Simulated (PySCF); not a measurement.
# BLYP/cc-pVDZ run of C2H7NSi (SMILES C=N[SiH2]C)

What is the vertical ionisation energy of C2H7NSi at BLYP/cc-pVDZ? Input form: a Python script.

The calculation is run with PySCF 2.14.0.

### Step 1. The structure to begin with

The species is C2H7NSi (11 atoms), meant as a singlet with charge 0. As SMILES, `C=N[SiH2]C`. Geometry: relaxed at PBE0-D4/def2-TZVP. This is one conformer, not always the lowest.

Bond lengths: C1–N2 1.257 Å, N2–Si3 1.747 Å, Si3–C4 1.862 Å, C1–H5 1.097 Å, C1–H6 1.103 Å, Si3–H7 1.497 Å, Si3–H8 1.486 Å, C4–H9 1.092 Å, C4–H10 1.093 Å, C4–H11 1.092 Å. Some angles: C1–N2–Si3 124.0°, N2–Si3–C4 108.8°, N2–C1–H5 120.4°, N2–C1–H6 124.2°, N2–Si3–H7 110.9°, N2–Si3–H8 106.9°, C4–Si3–H7 110.6°, C4–Si3–H8 110.8°, Si3–C4–H9 110.4°, Si3–C4–H10 110.6°.

### Step 2. A single-point energy at BLYP/cc-pVDZ

Contents of input.py:

```python
from pyscf import gto, dft

molecule = gto.Mole()
molecule.atom = [
    ('C', (-0.763200, 2.027200, 0.389900)),
    ('N', (-0.749500, 1.001600, -0.336400)),
    ('Si', (-0.379200, -0.602800, 0.247400)),
    ('C', (1.068600, -1.271000, -0.713200)),
    ('H', (-0.997700, 3.009000, -0.039500)),
    ('H', (-0.550300, 2.023600, 1.471900)),
    ('H', (-0.075100, -0.581600, 1.713400)),
    ('H', (-1.590400, -1.434700, 0.023400)),
    ('H', (0.849500, -1.270200, -1.783000)),
    ('H', (1.292800, -2.296000, -0.407900)),
    ('H', (1.959900, -0.662200, -0.545500)),
]
molecule.basis = 'cc-pvdz'
molecule.verbose = 3
molecule.max_memory = 1860
molecule.build()

mf = dft.RKS(molecule)
mf.xc = 'blyp'
mf.conv_tol = 1e-10
mf.grids.level = 3
mf.kernel()
if not mf.converged:
    mf = mf.newton().run(mf.mo_coeff, mf.mo_occ)

etot = mf.e_tot
print('E(%s) = %.9f' % ('BLYP', etot))
```

Started as:

```
$ OMP_NUM_THREADS=1 python input.py
```

Log:

```text
converged SCF energy = -424.579774642652
E(BLYP) = -424.579774643
```

Run time: 13 s. Hardware: 1 thread of Arm Neoverse V1, shared host; peak memory 0.47 GiB.

### Step 3. The doublet cation

Contents of calc.py:

```python
from pyscf import gto, dft

mol = gto.Mole()
mol.atom = '''
C   -0.763200   2.027200   0.389900
N   -0.749500   1.001600  -0.336400
Si  -0.379200  -0.602800   0.247400
C    1.068600  -1.271000  -0.713200
H   -0.997700   3.009000  -0.039500
H   -0.550300   2.023600   1.471900
H   -0.075100  -0.581600   1.713400
H   -1.590400  -1.434700   0.023400
H    0.849500  -1.270200  -1.783000
H    1.292800  -2.296000  -0.407900
H    1.959900  -0.662200  -0.545500
'''
mol.spin = 1
mol.max_memory = 1860
mol.verbose = 3
mol.basis = 'cc-pvdz'
mol.charge = 1
mol.build()

myscf = dft.UKS(mol, xc='blyp')
myscf.grids.level = 3
myscf.conv_tol = 1e-10
myscf.kernel()
if not myscf.converged:
    myscf = myscf.newton().run(myscf.mo_coeff, myscf.mo_occ)

e_tot = myscf.e_tot
print('E(%s) = %.9f' % ('BLYP', e_tot))
```

Started as:

```
$ OMP_NUM_THREADS=1 python calc.py
```

Log:

```text
WARN: HOMO -0.27992653336151 >= LUMO -0.279926533361511

converged SCF energy = -424.255075260667  <S^2> = 0.75570873  2S+1 = 2.0057006
E(BLYP) = -424.255075261
```

It took 27 s on 1 thread of Arm Neoverse V1, shared host; peak memory 0.48 GiB.

### Step 4. Results

Level: BLYP/cc-pVDZ.

| quantity | value |
| --- | --- |
| singlet C2H7NSi: total energy | -424.57977 Eh |
| singlet C2H7NSi: dipole moment | 0.92 D |
| singlet C2H7NSi: HOMO energy | -5.29 eV |
| singlet C2H7NSi: LUMO energy | -1.47 eV |
| singlet C2H7NSi: HOMO–LUMO gap | 3.82 eV |
| doublet cation: total energy | -424.25508 Eh |
| doublet cation: HOMO energy (highest over α and β) | -12.64 eV |
| doublet cation: LUMO energy (lowest over α and β) | -12.25 eV |
| doublet cation: ⟨S²⟩ | 0.756 |
| vertical ionisation energy (to the doublet cation) | 8.836 eV |

What this shows: The vertical ionisation energy comes to 8.84 eV (852 kJ/mol). The negative HOMO energy of the first species, 5.29 eV, lies 3.54 eV below that difference.
